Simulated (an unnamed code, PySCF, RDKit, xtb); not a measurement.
**Isomers of C2H6Cl2Ti, a sample narrowed down**

A sample of isomers of C2H6Cl2Ti is drawn. Aim: find which of them has the lowest free energy at 298.15 K, then its properties. The sample is small against all isomers, and the most stable one of this formula need not be in it. One structure proposed beforehand is put among the starts (marked given), to see whether the search confirms or beats it.

The funnel: GFN2-xTB relaxations, single points with a density functional, relaxations at PBE0-D4/def2-SVP, harmonic vibrations (at GFN2-xTB), and a last energy at a higher level. All values are calculated.

1 further run of the same task is left out (set aside as unsound or not needed).

### 1 Candidates

Isomers were drawn by moving bonds and hydrogen atoms under normal valences; this is a sample, not all of them. O–O, O–halogen and N–halogen bonds and N–N–N chains are not drawn. That gives 1 candidate.

```tsv
label	SMILES	spin
c723	[CH3][Ti]([CH3])([Cl])[Cl]	singlet
```

Candidates are built by distance geometry, with a force field where one applies, in up to four conformers (letters a to d). 6 more come from a given structure, shaken or with two atoms exchanged.

### 2 First filter: tight binding

All 8 starts are relaxed the same way. One of them, c898 (given structure shaken), in full:

Contents of start.xyz:

```xyz
11
c898
C     -1.546349    -0.071882     0.490103
C      0.857359    -1.112097     1.194325
Cl     0.169822     0.548140    -3.089723
Cl     0.971106     2.849824    -0.381742
Ti     0.310164     0.904514    -0.043385
H     -1.918035     0.236925     1.066687
H     -2.687829     0.853047    -0.564952
H     -1.909741    -0.608885    -0.115643
H      2.266800    -1.180427    -0.398403
H      1.407844    -0.379346     1.269018
H      0.985209    -1.809182     0.428557
```

On the command line:

```console
$ xtb start.xyz --gfn 2 --opt
```

The program printed, shortened:

```text
* xtb version 6.7.1
[...]
          :  # basis functions                  44          :
[...]
          :  # electrons                        32          :
[...]
          :  Hamiltonian                  GFN2-xTB          :
[...]
          :  net charge                          0          :
          :  unpaired electrons                  0          :
[...]
   *** convergence criteria satisfied after 24 iterations ***
[...]
   *** GEOMETRY OPTIMIZATION CONVERGED AFTER 38 ITERATIONS ***
[...]
   *** convergence criteria satisfied after 3 iterations ***
[...]
         ::                     SUMMARY                     ::
         :::::::::::::::::::::::::::::::::::::::::::::::::::::
         :: total energy             -18.141082848953 Eh    ::
         :: gradient norm              0.000337623019 Eh/a0 ::
         :: HOMO-LUMO gap              1.969378267084 eV    ::
         ::.................................................::
         :: SCC energy               -18.269351463457 Eh    ::
         :: -> isotropic ES            0.037227160244 Eh    ::
         :: -> anisotropic ES         -0.001213601120 Eh    ::
         :: -> anisotropic XC          0.002963676099 Eh    ::
         :: -> dispersion             -0.006933195007 Eh    ::
         :: repulsion energy           0.128268614503 Eh    ::
         :: add. restraining           0.000000000000 Eh    ::
         :: total charge               0.000000000000 e     ::
         :::::::::::::::::::::::::::::::::::::::::::::::::::::
[...]
        16        2.0000           -0.3845988             -10.4655 (HOMO)
        17                         -0.3122255              -8.4961 (LUMO)
[...]
     #   Z          covCN         q      C6AA      α(0)
     1   6          3.600    -0.260    26.483     7.444
     2   6          3.600    -0.259    26.481     7.444
     3  17          0.760    -0.329   109.525    16.009
     4  17          0.760    -0.329   109.521    16.008
     5  22          3.187     0.733   106.409    25.189
     6   1          0.924     0.074     2.042     2.235
     7   1          0.924     0.074     2.039     2.233
     8   1          0.924     0.073     2.048     2.238
     9   1          0.924     0.074     2.038     2.232
    10   1          0.924     0.074     2.047     2.237
    11   1          0.924     0.074     2.042     2.234
[...]
     #   Z sym  total        # sym  WBO       # sym  WBO       # sym  WBO
 ---------------------------------------------------------------------------
     1   6      3.895 --     5      1.048     8      0.915     6      0.915
                             7      0.909
     2   6      3.895 --     5      1.048    10      0.915    11      0.915
                             9      0.909
     3  17      1.199 --     5      1.071
     4  17      1.199 --     5      1.072
     5  22      4.684 --     4      1.072     3      1.071     2      1.048
                             1      1.048
     6   1      0.995 --     1      0.915
     7   1      0.994 --     1      0.909
     8   1      0.995 --     1      0.915
     9   1      0.994 --     2      0.909
    10   1      0.995 --     2      0.915
[...]
molecular dipole:
                 x           y           z       tot (Debye)
 q only:       -0.424      -0.948       0.992
   full:       -0.289      -0.645       0.675       2.483
molecular quadrupole (traceless):
[...]
          | TOTAL ENERGY              -18.141082848953 Eh   |
          | GRADIENT NORM               0.000337623019 Eh/α |
          | HOMO-LUMO GAP               1.969378267084 eV   |
           -------------------------------------------------
[...]
```

### 3 The minima found

6 of the 8 relaxations converged; 4 ended on a minimum already found. 2 distinct structures remain:

```tsv
label	start	SMILES after	spin	energy (kcal/mol)
c315	altered	[CH3][Ti]([CH3])([Cl])[Cl]	singlet	0.0
c625	altered	[CH3][Ti]([CH3])([Cl])[Cl]	triplet	51.8
```

GFN2-xTB has no spin polarisation, so it can't rank spin states and is rough for open shells.

### 4 Single points on the low minima

A choice of the minima (the low ones first, few conformers of a pattern, up to a cap) and the lowest that fell apart get a single point at r2SCAN-D4/def2-SVP on the tight-binding geometry, and one at HF/STO-3G for comparison. The first, c315:

Contents of input.yaml:

```yaml
crystal:
  periodic: [false, false, false]
  atoms:
    - {symbol: C, position_ang: [-1.514655, 0.101171, 0.305632]}
    - {symbol: C, position_ang: [1.524982, -1.080803, 0.342837]}
    - {symbol: Cl, position_ang: [0.272535, 0.092902, -2.614950]}
    - {symbol: Cl, position_ang: [1.095868, 2.306120, 0.138521]}
    - {symbol: Ti, position_ang: [0.356786, 0.389688, -0.489694]}
    - {symbol: H, position_ang: [-1.533281, 0.279294, 1.390591]}
    - {symbol: H, position_ang: [-2.209625, 0.815170, -0.164588]}
    - {symbol: H, position_ang: [-1.899409, -0.912326, 0.119170]}
    - {symbol: H, position_ang: [2.550159, -0.980157, -0.049806]}
    - {symbol: H, position_ang: [1.576447, -1.001026, 1.439245]}
    - {symbol: H, position_ang: [1.167363, -2.090475, 0.091061]}
basis:
  gaussian:
    orbitals: def2-SVP
hamiltonian:
  xc: {name: r2SCAN}
  dispersion: d4
scf:
  lower_state_search: off
output: {orbitals: {seedname: orbitals}}
```

On the command line:

```console
$ dft run input.yaml --threads 2 --pin off --max-ram 5220MiB --events-out events.jsonl --progress --plain --runs-dir runs
```

The program printed, shortened:

```text
Warning: RAYON_NUM_THREADS=2 ignored (pool sized by the plan → 2); use --threads N
Functional definition: r2SCAN
  name "r2SCAN"
[...]
1434 factors; their error is unknown
[...]
mean field -50320.39876246 eV, -1849.2405461290 hartree, gradient 3.6e-6 eV, S^2 0.000000; 0 other end points of the search recorded, 0 dependent functions left out
reference -50320.39879798 eV, -1849.2405474346 hartree; 37, 37 occupied and 88, 88 virtual orbitals, 1434 factors
Total energy: -50320.47212229 eV, -1849.2432420531 hartree
Checks for a lower state left out: stability, starts, cluster_reference, orbital_swaps, neighbouring_geometries, increment
```

It took 3.9 s on 2 threads of Arm Neoverse V2, shared host; peak memory 0.17 GiB.

Relative energies in kcal/mol, each column from its lowest structure that stays in one piece:

```tsv
label	SMILES	spin	GFN2-xTB	HF/STO-3G	r2SCAN-D4/def2-SVP
c315	[CH3][Ti]([CH3])([Cl])[Cl]	singlet	0.0	0.0	0.0
c625	[CH3][Ti]([CH3])([Cl])[Cl]	triplet	51.8	114.0	61.6
```

### 5 Third filter: density-functional geometries

2 candidates are relaxed at PBE0-D4/def2-SVP (chosen among the lowest in one piece, with other spins of them). The first, c315:

Edit input.yaml of step 4 so:

```diff
@@ -15,9 +15,5 @@
 basis:
-  gaussian:
-    orbitals: def2-SVP
-hamiltonian:
-  xc: {name: r2SCAN}
-  dispersion: d4
-scf:
-  lower_state_search: off
-output: {orbitals: {seedname: orbitals}}
+  gaussian: {orbitals: def2-SVP}
+hamiltonian: {xc: pbe0, dispersion: d4}
+scf: {lower_state_search: "off"}
+relax: {f_tol: 0.006}
```

On the command line:

```console
$ dft run input.yaml --threads 2 --pin off --max-ram 5220MiB --events-out events.jsonl --progress --plain --runs-dir runs
```

The program printed, shortened:

```text
Warning: RAYON_NUM_THREADS=2 ignored (pool sized by the plan → 2); use --threads N
[...]
Functional definition: PBE0
  name "PBE0"
[...]
1400 factors; integrals over basis functions are off by at most 3.6e-4 eV
[...]
mean field -50307.11952934 eV, -1848.7525433129 hartree, gradient 7.3e-6 eV, S^2 0.000000; 0 other end points of the search recorded, 0 dependent functions left out
[...]
reference -50307.11960036 eV, -1848.7525459228 hartree; 37, 37 occupied and 88, 88 virtual orbitals, 1400 factors
relax step   1: F+E_penalty+E_count = -50307.36999153 eV  Δ(F+E_penalty+E_count) = +0.000e0 eV  max|allowed force component| = 7.323e-1 eV/Å  Δτ_max = 0.0000 Å  (17 SCF iters, accepted)
[...]
relax step   6: F+E_penalty+E_count = -50307.43154696 eV  Δ(F+E_penalty+E_count) = -3.019e-5 eV  max|allowed force component| = 3.438e-3 eV/Å  Δτ_max = 0.0100 Å  (15 SCF iters, accepted)
[...]
Atom 2 at     0.238836    -0.001459    -2.646173 Å, force    -0.000079    -0.000662    -0.001502 eV/Å
Atom 3 at     1.097376     2.327173     0.192247 Å, force     0.000217     0.000884     0.000651 eV/Å
Atom 4 at     0.358618     0.390792    -0.499969 Å, force    -0.000162    -0.000585     0.001646 eV/Å
Atom 5 at    -1.410063     0.198967     1.397737 Å, force    -0.000348    -0.000177    -0.000300 eV/Å
Atom 6 at    -2.171400     0.838246    -0.109540 Å, force     0.000878    -0.000667     0.001005 eV/Å
Atom 7 at    -1.817855    -0.926092     0.037447 Å, force    -0.000166     0.001216     0.001046 eV/Å
Atom 8 at     2.523038    -0.968412    -0.029231 Å, force     0.000824    -0.000138    -0.000663 eV/Å
Atom 9 at     1.477999    -0.926524     1.442247 Å, force     0.000254    -0.000392     0.001141 eV/Å
Atom 10 at     1.075730    -2.042873     0.073339 Å, force    -0.000499    -0.001390    -0.000030 eV/Å
Dipole moment:    -0.114652    -0.285976     0.269236 e Å
Checks for a lower state left out: stability, starts, cluster_reference, orbital_swaps, neighbouring_geometries, increment
```

It took 26 s on 2 threads of Arm Neoverse V2, shared host; peak memory 0.29 GiB.

Energy change by step (eV): 0.0000, -0.0558, -0.0609, -0.0615, -0.0615, -0.0616, -0.0616.

After the run. Bond lengths: C1–Ti5 2.025 Å, C2–Ti5 2.025 Å, Cl3–Ti5 2.185 Å, Cl4–Ti5 2.185 Å, C1–H6 1.103 Å, C1–H7 1.103 Å, C1–H8 1.103 Å, C2–H9 1.103 Å, C2–H10 1.103 Å, C2–H11 1.103 Å. Some angles: C1–Ti5–C2 103.5°, C1–Ti5–Cl3 108.2°, C1–Ti5–Cl4 108.2°, C2–Ti5–Cl3 108.3°, C2–Ti5–Cl4 108.2°, Cl3–Ti5–Cl4 119.3°, Ti5–C1–H6 109.0°, Ti5–C1–H7 108.8°, Ti5–C1–H8 108.9°, Ti5–C2–H9 108.8°.

### 6 After refinement

```tsv
label	spin	r2SCAN-D4/def2-SVP (kcal/mol)	PBE0-D4/def2-SVP, relaxed (kcal/mol)	time
c315	singlet	0.0	0.0	26 s
c625	triplet	61.6	45.8	3.8 min
```

c315: Bond lengths: C1–Ti5 2.025 Å, C2–Ti5 2.025 Å, Cl3–Ti5 2.185 Å, Cl4–Ti5 2.185 Å, C1–H6 1.103 Å, C1–H7 1.103 Å, C1–H8 1.103 Å, C2–H9 1.103 Å, C2–H10 1.103 Å, C2–H11 1.103 Å. Some angles: C1–Ti5–C2 103.5°, C1–Ti5–Cl3 108.2°, C1–Ti5–Cl4 108.2°, C2–Ti5–Cl3 108.3°, C2–Ti5–Cl4 108.2°, Cl3–Ti5–Cl4 119.3°, Ti5–C1–H6 109.0°, Ti5–C1–H7 108.8°, Ti5–C1–H8 108.9°, Ti5–C2–H9 108.8°.

c625: Bond lengths: C1–Ti5 2.175 Å, C2–Ti5 2.175 Å, Cl3–Ti5 2.227 Å, Cl4–Ti5 2.227 Å, C1–H6 1.102 Å, C1–H7 1.109 Å, C1–H8 1.092 Å, C2–H9 1.109 Å, C2–H10 1.092 Å, C2–H11 1.102 Å. Some angles: C1–Ti5–C2 66.2°, C1–Ti5–Cl3 109.6°, C1–Ti5–Cl4 116.0°, C2–Ti5–Cl3 115.9°, C2–Ti5–Cl4 109.6°, Cl3–Ti5–Cl4 125.0°, Ti5–C1–H6 96.7°, Ti5–C1–H7 85.8°, Ti5–C1–H8 136.2°, Ti5–C2–H9 85.9°.

### 7 Vibrations and thermal terms

The lowest few in one piece go on as finalists. In this search the thermal terms come from GFN2-xTB at its own nearest minimum. The first, c315:

Contents of start.xyz:

```xyz
11
c315
C     -1.475376     0.088204     0.302472
C      1.490267    -1.058463     0.347441
Cl     0.238836    -0.001459    -2.646173
Cl     1.097376     2.327173     0.192247
Ti     0.358618     0.390792    -0.499969
H     -1.410063     0.198967     1.397737
H     -2.171400     0.838246    -0.109540
H     -1.817855    -0.926092     0.037447
H      2.523038    -0.968412    -0.029231
H      1.477999    -0.926524     1.442247
H      1.075730    -2.042873     0.073339
```

On the command line:

```console
$ xtb start.xyz --gfn 2 --ohess tight
```

The program printed, shortened:

```text
* xtb version 6.7.1
[...]
          :  # basis functions                  44          :
[...]
          :  # electrons                        32          :
[...]
          :  Hamiltonian                  GFN2-xTB          :
[...]
          :  net charge                          0          :
          :  unpaired electrons                  0          :
[...]
   *** convergence criteria satisfied after 14 iterations ***
[...]
   *** GEOMETRY OPTIMIZATION CONVERGED AFTER 7 ITERATIONS ***
[...]
   *** convergence criteria satisfied after 3 iterations ***
[...]
         ::                     SUMMARY                     ::
         :::::::::::::::::::::::::::::::::::::::::::::::::::::
         :: total energy             -18.141108181193 Eh    ::
         :: gradient norm              0.000126011373 Eh/a0 ::
         :: HOMO-LUMO gap              1.969613587619 eV    ::
         ::.................................................::
         :: SCC energy               -18.269391504377 Eh    ::
         :: -> isotropic ES            0.037211310629 Eh    ::
         :: -> anisotropic ES         -0.001202602910 Eh    ::
         :: -> anisotropic XC          0.002971344064 Eh    ::
         :: -> dispersion             -0.006934646298 Eh    ::
         :: repulsion energy           0.128283323184 Eh    ::
         :: add. restraining           0.000000000000 Eh    ::
         :: total charge              -0.000000000000 e     ::
         :::::::::::::::::::::::::::::::::::::::::::::::::::::
[...]
        16        2.0000           -0.3845787             -10.4649 (HOMO)
        17                         -0.3121966              -8.4953 (LUMO)
[...]
molecular dipole:
                 x           y           z       tot (Debye)
 q only:       -0.402      -1.003       0.945
   full:       -0.274      -0.683       0.643       2.482
molecular quadrupole (traceless):
[...]
          | TOTAL ENERGY              -18.141108181198 Eh   |
          | TOTAL ENTHALPY            -18.061248923416 Eh   |
          | TOTAL FREE ENERGY         -18.107384344022 Eh   |
          | GRADIENT NORM               0.000125937155 Eh/α |
[...]
```

### 8 Zero-point energy and free-energy terms

As xtb prints them, at 298.15 K, with its own treatment of low modes:

```tsv
label	SMILES	spin	lowest mode (cm⁻¹)	zero-point (kcal/mol)	G − E (kcal/mol)
c315	[CH3][Ti]([CH3])([Cl])[Cl]	singlet	64	43.4	21.2
c625	[CH3][Ti]([CH3])([Cl])[Cl] ‡	triplet	53	42.6	19.5
```

‡ marks the bonded skeleton alone, with all bonds drawn single: no Lewis structure was assigned that passes a check against the bond lengths.

### 9 The final energy

Each finalist gets a single point at CCSD(T)/def2-SVP + MP2/def2-TZVPP - MP2/def2-SVP.

c315, CCSD(T)/def2-SVP:

Contents of input.yaml:

```yaml
crystal:
  periodic: [false, false, false]
  atoms:
    - {symbol: C, position_ang: [-1.475376, 0.088204, 0.302472]}
    - {symbol: C, position_ang: [1.490267, -1.058463, 0.347441]}
    - {symbol: Cl, position_ang: [0.238836, -0.001459, -2.646173]}
    - {symbol: Cl, position_ang: [1.097376, 2.327173, 0.192247]}
    - {symbol: Ti, position_ang: [0.358618, 0.390792, -0.499969]}
    - {symbol: H, position_ang: [-1.410063, 0.198967, 1.397737]}
    - {symbol: H, position_ang: [-2.171400, 0.838246, -0.109540]}
    - {symbol: H, position_ang: [-1.817855, -0.926092, 0.037447]}
    - {symbol: H, position_ang: [2.523038, -0.968412, -0.029231]}
    - {symbol: H, position_ang: [1.477999, -0.926524, 1.442247]}
    - {symbol: H, position_ang: [1.075730, -2.042873, 0.073339]}
basis:
  gaussian:
    orbitals: def2-SVP
total_charge: 0
correlation:
  method: ccsd_t
  frozen_orbitals: {C: 1, Ti: 5, H: 0, Cl: 5}
```

On the command line:

```console
$ dft run input.yaml --threads 2 --pin off --max-ram 5220MiB --events-out events.jsonl --progress --plain --runs-dir runs
```

The program printed, shortened:

```text
Warning: RAYON_NUM_THREADS=2 ignored (pool sized by the plan → 2); use --threads N
Functional definition: HF
  name "HF"
[...]
1272 factors; integrals over basis functions are off by at most 1.4e-3 eV
[...]
mean field -50239.82958751 eV, -1846.2796835615 hartree, gradient 2.3e-6 eV, S^2 0.000000; 0 other end points of the search recorded, 0 dependent functions left out
17 core orbitals not correlated: weight in the atoms' cores, before any rotation towards them, 1.000 or more for the frozen orbitals, at most 0.000 for the correlated occupied ones
reference -50239.82958751 eV, -1846.2796835615 hartree; 20, 20 occupied and 88, 88 virtual orbitals, 1272 factors
second order -23.63520429 eV of doubles, -0.00000000 eV of singles
cycle   1  -24.10756889 eV  change   -4.7e-1 eV  update   1.9e-1
[...]
cycle  12  -25.02911958 eV  change   -1.2e-5 eV  update   2.9e-5
perturbative correction -1.04878680 eV, -0.0385422039 hartree
Total energy: -50265.90749389 eV, -1847.2380289446 hartree
```

It took 28 s on 2 threads of Arm Neoverse V2, shared host; peak memory 0.74 GiB.

### 10 c315 at MP2/def2-TZVPP

Edit input.yaml of step 9 so:

```diff
@@ -16,6 +16,5 @@
   gaussian:
-    orbitals: def2-SVP
-total_charge: 0
+    orbitals: def2-TZVPP
 correlation:
-  method: ccsd_t
+  method: mp2
   frozen_orbitals: {C: 1, Ti: 5, H: 0, Cl: 5}
```

On the command line:

```console
$ dft run input.yaml --threads 2 --pin off --max-ram 5220MiB --events-out events.jsonl --progress --plain --runs-dir runs
```

The program printed:

```text
Warning: RAYON_NUM_THREADS=2 ignored (pool sized by the plan → 2); use --threads N
[... 2 set-up lines as earlier in the session ...]
  exchange = exact_x
  correlation = 0
1776 factors; integrals over basis functions are off by at most 1.1e-3 eV
mean field evaluation 1: about -50246.6945 eV, gradient 5.4e1 eV
mean field evaluation 2: about -50246.8708 eV, gradient 5.4e1 eV
mean field evaluation 4: about -50253.9448 eV, gradient 8.1e0 eV
mean field evaluation 8: about -50254.2178 eV, gradient 1.2e0 eV
mean field evaluation 16: about -50254.2284 eV, gradient 1.4e-6 eV
mean field -50254.22844910 eV, -1846.8088319650 hartree, gradient 1.6e-6 eV, S^2 0.000000; 0 other end points of the search recorded, 0 dependent functions left out
17 core orbitals not correlated: weight in the atoms' cores, before any rotation towards them, 1.000 or more for the frozen orbitals, at most 0.000 for the correlated occupied ones
reference -50254.22844910 eV, -1846.8088319650 hartree; 20, 20 occupied and 257, 257 virtual orbitals, 1776 factors
second order -32.02144515 eV of doubles, -0.00000000 eV of singles
Total energy: -50286.24989425 eV, -1847.9855983694 hartree
```

It took 14 s on 2 threads of Arm Neoverse V2, shared host; peak memory 0.91 GiB.

### 11 c625 at CCSD(T)/def2-SVP

Contents of input.yaml:

```yaml
crystal:
  periodic: [false, false, false]
  atoms:
    - {symbol: C, position_ang: [-1.200240, 0.068696, 0.542099]}
    - {symbol: C, position_ang: [1.011386, -0.796174, 0.578268]}
    - {symbol: Cl, position_ang: [-0.082475, 0.094662, -2.876992]}
    - {symbol: Cl, position_ang: [1.336977, 2.688517, -0.257431]}
    - {symbol: Ti, position_ang: [0.366757, 0.758853, -0.799562]}
    - {symbol: H, position_ang: [-1.218230, 0.960558, 1.188458]}
    - {symbol: H, position_ang: [-1.877192, 0.162765, -0.330715]}
    - {symbol: H, position_ang: [-1.415813, -0.846913, 1.097247]}
    - {symbol: H, position_ang: [1.959280, -0.226059, 0.652003]}
    - {symbol: H, position_ang: [0.701362, -1.154119, 1.562586]}
    - {symbol: H, position_ang: [1.064409, -1.610147, -0.162284]}
basis:
  gaussian: {orbitals: def2-SVP}
magnetization: {spin_polarized: true, initial_magnetization: 2}
correlation: {method: ccsd_t, frozen_orbitals: {C: 1, Ti: 5, H: 0, Cl: 5}}
scf: {omitted_lower_state_checks: [cluster_reference]}
```

On the command line:

```console
$ dft run input.yaml --threads 2 --pin off --max-ram 5220MiB --events-out events.jsonl --progress --plain --runs-dir runs
```

The program printed, shortened:

```text
Warning: RAYON_NUM_THREADS=2 ignored (pool sized by the plan → 2); use --threads N
[... 2 set-up lines as earlier in the session ...]
[...]
1272 factors; integrals over basis functions are off by at most 1.3e-3 eV
[...]
mean field -50239.08900186 eV, -1846.2524675409 hartree, gradient 2.3e-6 eV, S^2 2.021095; 9 other end points of the search recorded, 0 dependent functions left out
17 core orbitals not correlated: weight in the atoms' cores, before any rotation towards them, 1.000 or more for the frozen orbitals, at most 0.000 for the correlated occupied ones
reference -50239.08900186 eV, -1846.2524675409 hartree; 21, 19 occupied and 87, 89 virtual orbitals, 1272 factors
second order -21.96269154 eV of doubles, -0.00000000 eV of singles
cycle   1  -23.10458202 eV  change    -1.1e0 eV  update   1.5e-1
[...]
cycle  23  -23.94563567 eV  change   -1.5e-5 eV  update   1.8e-5
perturbative correction -0.83186787 eV, -0.0305705803 hartree
Total energy: -50263.86650540 eV, -1847.1630240010 hartree
Checks for a lower state left out: cluster_reference
```

Run time: 3 min. Hardware: 2 threads of Arm Neoverse V2, shared host; peak memory 1.8 GiB.

(Part 1 of 2 ends here.)
